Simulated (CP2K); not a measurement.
# PM3 run of C2H3Cl2Si (SMILES [H]/[C]=C/[SiH](Cl)Cl)

What is the energy change on altering one bond length of C2H3Cl2Si at PM3? 

Program for the calculation: CP2K 2026.2.

2 further runs of the same task are left out: 2 set aside as unsound or not needed.

**1. The structure to begin with**

C2H3Cl2Si has 8 atoms, charge 0, and is taken as a doublet. As SMILES, `[H]/[C]=C/[SiH](Cl)Cl`. The shape is that of a PBE0-D4/def2-TZVP optimisation. This is one conformer, not always the lowest.

Bond lengths: C1–C2 1.302 Å, C2–Si3 1.849 Å, Si3–Cl4 2.046 Å, Si3–Cl5 2.046 Å, C1–H6 1.081 Å, C2–H7 1.096 Å, Si3–H8 1.473 Å. Angles: C1–C2–Si3 119.3°, C2–Si3–Cl4 109.6°, C2–Si3–Cl5 109.6°, Cl4–Si3–Cl5 108.1°, C1–C2–H7 121.6°, Si3–C2–H7 119.1°, C2–C1–H6 140.4°, C2–Si3–H8 111.7°, Cl4–Si3–H8 108.9°, Cl5–Si3–H8 108.9°.

**2. The energy at PM3**

Input file job.inp:

```
&global
   project job
   run_type ENERGY
   print_level MEDIUM
&end

&force_eval
   method QS
   &dft
      charge 0
      multiplicity 2
      uks T
      &qs
         method PM3
         eps_default 1.0E-10
         &se
            &coulomb
               cutoff [angstrom] 50
               rc_range [angstrom] 0
            &end
            &exchange
               cutoff [angstrom] 50
               rc_range [angstrom] 0
            &end
         &end
      &end
      &poisson
         periodic NONE
         poisson_solver ANALYTIC
      &end
      &scf
         scf_guess ATOMIC
         eps_scf 1.0E-07
         max_scf 80
         &diagonalization
            algorithm STANDARD
         &end
         &mixing
            method DIRECT_P_MIXING
            alpha 0.4
         &end
      &end
      &print
         &moments
            periodic F
            reference COM
            max_moment 1
         &end
         &mo ON
            energies T
            occupation_numbers T
            ndigits 6
            &each
               qs_scf 0
            &end
            add_last NUMERIC
         &end
         &hirshfeld OFF
         &end
      &end
   &end
   &subsys
      &cell
         abc [angstrom] 15.2 16.5 15.7
         periodic NONE
      &end
      &coord
         C      6.557300     9.694900     8.650350
         C      6.830900     8.424200     8.728950
         Si     7.326100     7.509300     7.199950
         Cl     6.011400     5.978500     6.860150
         Cl     9.188600     6.701600     7.456450
         H      6.252000    10.521500     9.276650
         H      6.774900     7.883000     9.680050
         H      7.347000     8.390700     6.019950
      &end
   &end
&end
```

On the command line:

```console
$ OMP_NUM_THREADS=1 cp2k.psmp -i job.inp -o job.out
```

What it wrote:

```text
CP2K| version string:                                       CP2K version 2026.2
[...]
 GLOBAL| Method name                                                        CP2K
[...]
 GLOBAL| Run type                                                         ENERGY
[...]
                             - Atoms:                                          8
[...]
                             - Spherical basis functions:                     23
[...]
 Number of electrons:                                                         15
[...]
     1 P_Mix/Diag. 0.40E+00    0.0     0.42744095       -31.1618182902 -3.12E+01
[...]
    28 DIIS/Diag.  0.16E-06    0.0     0.00000009       -36.3702187303 -2.49E-13
  *** SCF run converged in    28 steps ***
  Core-core repulsion energy [eV]:                           1612.52053764889047
  Core Hamiltonian energy [eV]:                             -1489.26720853391362
  Two-electron integral energy [eV]:                        -2225.87462386453535
  Electronic energy [eV]:                                   -2602.20452046618129
  Total energy [eV]:                                         -989.68398281729094
  Atomic reference energy [eV]:                               988.67144396359947
  Heat of formation [kcal/mol]:                               -23.34970251720089
[...]
 SE_DIPOLE| Moment [Debye]          0.75441580      -2.46707901      -1.02778887
 SE_DIPOLE| Derivative [a.u.]       0.00000000       0.00000000       0.00000000
 ENERGY| Total FORCE_EVAL ( QS ) energy [hartree]            -36.370218730306767
[...]
```

It took 0.3 s on 1 thread of Arm Neoverse V1, shared host.

**3. The distorted shape at the same level**

Input file run.inp:

```
&GLOBAL
   PROJECT run
   RUN_TYPE ENERGY
   PRINT_LEVEL MEDIUM
&END GLOBAL

&FORCE_EVAL
   METHOD QUICKSTEP
   &DFT
      CHARGE 0
      MULTIPLICITY 2
      UNRESTRICTED_KOHN_SHAM T
      &QS
         METHOD PM3
         EPS_DEFAULT 1.0E-10
         &SE
            &COULOMB
               CUTOFF [angstrom] 50
               RC_RANGE [angstrom] 0
            &END COULOMB
            &EXCHANGE
               CUTOFF [angstrom] 50
               RC_RANGE [angstrom] 0
            &END EXCHANGE
         &END SE
      &END QS
      ! cluster boundary conditions
      &POISSON
         PERIODIC NONE
         POISSON_SOLVER ANALYTIC
      &END POISSON
      ! SCF settings
      &SCF
         SCF_GUESS ATOMIC
         EPS_SCF 1.0E-07
         MAX_SCF 80
         &DIAGONALIZATION
            ALGORITHM STANDARD
         &END DIAGONALIZATION
         &MIXING
            METHOD DIRECT_P_MIXING
            ALPHA 0.4
         &END MIXING
      &END SCF
      ! extra output
      &PRINT
         &MOMENTS
            PERIODIC F
            REFERENCE COM
            MAX_MOMENT 1
         &END MOMENTS
         &MO ON
            ENERGIES T
            OCCUPATION_NUMBERS T
            NDIGITS 6
            &EACH
               QS_SCF 0
            &END EACH
            ADD_LAST NUMERIC
         &END MO
         &HIRSHFELD OFF
         &END HIRSHFELD
      &END PRINT
   &END DFT
   &SUBSYS
      ! vacuum box
      &CELL
         ABC [angstrom] 15.2 16.5 15.8
         PERIODIC NONE
      &END CELL
      &COORD
         C      6.557300     9.694900     8.788834
         C      6.830900     8.424200     8.867434
         Si     7.326100     7.509300     7.338434
         Cl     6.011400     5.978500     6.998634
         Cl     9.188600     6.701600     7.594934
         H      6.252000    10.521500     9.415134
         H      6.774900     7.883000     9.818534
         H      7.350134     8.522886     5.981466
      &END COORD
   &END SUBSYS
&END FORCE_EVAL
```

On the command line:

```console
$ OMP_NUM_THREADS=1 cp2k.psmp -i run.inp > run.out 2>&1
```

What it wrote:

```text
CP2K| version string:                                       CP2K version 2026.2
[...]
 GLOBAL| Method name                                                        CP2K
[...]
 GLOBAL| Run type                                                         ENERGY
[...]
                             - Atoms:                                          8
[...]
                             - Spherical basis functions:                     23
[...]
 Number of electrons:                                                         15
[...]
     1 P_Mix/Diag. 0.40E+00    0.0     0.42748817       -31.1868369272 -3.12E+01
[...]
    42 DIIS/Diag.  0.10E-06    0.0     0.00000010       -36.3605242751 -5.68E-14
  *** SCF run converged in    42 steps ***
  Core-core repulsion energy [eV]:                           1605.44208013314847
  Core Hamiltonian energy [eV]:                             -1489.02763939719898
  Two-electron integral energy [eV]:                        -2211.66924801998402
  Electronic energy [eV]:                                   -2594.86226340719122
  Total energy [eV]:                                         -989.42018327404253
  Atomic reference energy [eV]:                               988.67144396359947
  Heat of formation [kcal/mol]:                               -17.26634005010408
[...]
 SE_DIPOLE| Moment [Debye]          0.75673653      -2.46437561      -1.04348218
 SE_DIPOLE| Derivative [a.u.]       0.00000000       0.00000000       0.00000000
 ENERGY| Total FORCE_EVAL ( QS ) energy [hartree]            -36.360524275050871
[...]
```

Wall time 0.34 s (1 thread of Arm Neoverse V1, shared host).

**4. What came out**

Level: PM3.

```
                                                          quantity           value
                                         first shape: total energy    -36.37022 Eh
                                        first shape: dipole moment          2.78 D
                   first shape: HOMO energy (highest over α and β)        -9.56 eV
                                    first shape: heat of formation  -23.3 kcal/mol
                                     distorted shape: total energy    -36.36052 Eh
                                    distorted shape: dipole moment          2.78 D
               distorted shape: HOMO energy (highest over α and β)        -9.58 eV
                                distorted shape: heat of formation  -17.3 kcal/mol
energy change with the Si3–H8 bond stretched from 1.473 to 1.694 Å        0.264 eV
```

In words: With the Si3–H8 bond stretched from 1.473 to 1.694 Å the energy rises by 0.26 eV (6.1 kcal/mol). The first shape isn't relaxed at this level, so the change isn't measured from a minimum.
